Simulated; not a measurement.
A first try at a rigid scan of one bond angle of CH₃BrSSi, SMILES CS[Si]Br, using the DFT code, driven from Python.

`bend_ch3brssi.py`
```python
# -*- coding: utf-8 -*-
"""Energy of CH3BrSSi against one bond angle."""

from dataclasses import dataclass

import dft as az
from ase import Atoms


@dataclass(frozen=True)
class Options:
    basis_set: str = "def2-SVP"
    functional: str = "pbe"
    vdw: str = "d3bj"
    fmax: float = 0.02


settings = Options()


def main():
    atoms = Atoms(["C", "S", "Si", "Br", "H", "H", "H"], positions=[
        (-0.1636, 0.7762, -0.5202),
        (0.9916, -0.4874, -0.8475),
        (0.2616, -2.1438, 0.3101),
        (0.3209, -1.5316, 2.4503),
        (0.0422, 1.688, -1.1565),
        (-1.2193, 0.5086, -0.8054),
        (-0.1723, 1.122, 0.5235),
    ])

    # start the scan from a relaxed geometry
    first = az.Crystal.molecule_from_ase(atoms).calculation()
    first = first.basis(gaussian=settings.basis_set)
    first = first.functional(settings.functional, dispersion=settings.vdw)
    first = first.hubbard("C", "p", u_eff=4.0)
    first = first.relax(force_tolerance=settings.fmax, max_steps=30)
    atoms.positions = first.run(threads=1).report["positions_ang"]

    rows = []
    for angle in [90, 100, 110, 120, 135, 150, 165, 179]:
        bent = atoms.copy()
        bent.set_angle(0, 1, 2, angle, indices=[2, 3])
        model = (
            az.Crystal.molecule_from_ase(bent).calculation()
            .basis(gaussian=settings.basis_set)
            .functional(settings.functional, dispersion=settings.vdw)
            .hubbard("C", "p", u_eff=4.0)
        )
        rows.append((angle, model.run(threads=1).report["free_energy_ev"]))
    floor = min(e for _, e in rows)
    for angle, e in rows:
        print(f"angle C0-S1-Si2 = {angle:3d} deg   {1000 * (e - floor):9.1f} meV")


if __name__ == "__main__":
    main()
```

```console
$ python bend_ch3brssi.py
Traceback (most recent call last):
  File "bend_ch3brssi.py", line 57, in <module>
    main()
    ~~~~^^
  File "bend_ch3brssi.py", line 38, in main
    atoms.positions = first.run(threads=1).report["positions_ang"]
                      ~~~~~~~~~^^^^^^^^^^^
  ...
dft.RefusalError: invalid value for `basis.gaussian`: such a run doesn't read hamiltonian.hubbard; remove what it names
```
(Library frames cut from the traceback.)

What is wrong, and how is it mended?

The fault: a Hubbard U isn't read in a Gaussian basis. The correction:

```diff
--- before
+++ after
@@ -35,4 +35,3 @@
     first = first.functional(settings.functional, dispersion=settings.vdw)
-    first = first.hubbard("C", "p", u_eff=4.0)
-    first = first.relax(force_tolerance=settings.fmax, max_steps=30)
+    first = first.relax(force_tolerance=settings.fmax, max_steps=80)
     atoms.positions = first.run(threads=1).report["positions_ang"]
@@ -47,3 +46,2 @@
             .functional(settings.functional, dispersion=settings.vdw)
-            .hubbard("C", "p", u_eff=4.0)
         )
```

The mended script runs so:

```console
$ python bend_ch3brssi.py
angle C0-S1-Si2 =  90 deg      1584.2 meV
angle C0-S1-Si2 = 100 deg       322.4 meV
angle C0-S1-Si2 = 110 deg         0.0 meV
angle C0-S1-Si2 = 120 deg        22.6 meV
angle C0-S1-Si2 = 135 deg       281.8 meV
angle C0-S1-Si2 = 150 deg       640.4 meV
angle C0-S1-Si2 = 165 deg       990.5 meV
angle C0-S1-Si2 = 179 deg      1206.0 meV
```

The scan is rigid, and the energies are electronic, in a modest basis. The zero is the lowest point of the grid, which needn't be the minimum. The whole script took 100 s on 1 thread of Arm Neoverse V2 (shared host), peak memory 0.22 GiB.

(A comment or docstring line of the script was reworded after the run, the code is as it ran; lines on the test bed's own set-up are left out of the output.)
